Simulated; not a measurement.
Debugging a single point in a Gaussian basis of CH₅GeSSb, SMILES [GeH3][Sb]1[CH2][S]1 (the Python package of the program (0.2.0)).

Input file `ch5gessb.xyz`:
```text
9

Ge   -0.59740    0.99830   -1.10360
Sb    1.54270   -0.20990   -0.49600
C     0.68390   -0.91660    1.30750
S     0.32750   -2.23330    0.19410
H    -1.66090    0.02500   -1.72140
H    -1.24480    1.71130    0.15550
H    -0.30990    2.14310   -2.16120
H    -0.11950   -0.33320    1.69280
H     1.46680   -1.23100    2.11520
```

The script, `energy_ch5gessb.py`:
```python
import json

import dft as az

ch5gessb = az.Crystal.molecule_from_extxyz("ch5gessb.xyz")

job = (
    ch5gessb.calculation()
    .basis(gaussian="def2-SVPD")
    .functional("b3lyp")
    .kpoints(2, 2, 2)
)
done = job.run(threads=1)
report = done.report

print("reference energy %16.6f eV" % report["reference_energy_ev"])
print("total energy     %16.6f eV" % report["free_energy_ev"])
print("occupied orbitals outside the frozen core (up, down):", report["n_occupied"], " frozen:", report["n_frozen"], " virtual:", report["n_virtual"])
with open("ch5gessb.json", "w") as handle:
    json.dump({k: report[k] for k in ("free_energy_ev", "reference_energy_ev", "n_occupied", "n_virtual")}, handle, indent=1)
```

Running `python energy_ch5gessb.py` prints:
```text
Traceback (most recent call last):
  File "energy_ch5gessb.py", line 13, in <module>
    done = job.run(threads=1)
  ...
dft.RefusalError: invalid value for `basis.gaussian`: such a run doesn't read kpoints; remove what it names
```
(Library frames cut from the traceback.)

Find the fault and give the corrected script.

The fault: a molecule in a Gaussian basis takes no k-points. The correction:

```diff
--- before
+++ after
@@ -10,3 +10,2 @@
     .functional("b3lyp")
-    .kpoints(2, 2, 2)
 )
```

The mended script runs so:

Output of `python energy_ch5gessb.py`:
```text
reference energy    -75002.253957 eV
total energy        -75002.253957 eV
occupied orbitals outside the frozen core (up, down): [41, 41]  frozen: 0  virtual: [116, 116]
```

It writes `ch5gessb.json`:
```json
{
 "free_energy_ev": -75002.25395694729,
 "reference_energy_ev": -75002.25395694729,
 "n_occupied": [
  41,
  41
 ],
 "n_virtual": [
  116,
  116
 ]
}
```

Total energies depend on the basis set; only differences at equal settings carry meaning. The geometry is a force-field or estimated start, not a minimum of this method, and the basis set is short of its limit. def2 sets replace the cores of elements past krypton by effective core potentials. b3lyp holds the VWN-RPA fit, as in Gaussian; the form of ORCA and Turbomole is b3lyp5. It ran for 13 s on 1 thread of Intel(R) Xeon(R) Platinum 8259CL CPU @ 2.50GHz (Skylake/Cascade Lake), on a shared host, peak memory 0.47 GiB.

(Lines on the test bed's own set-up are left out of the output.)
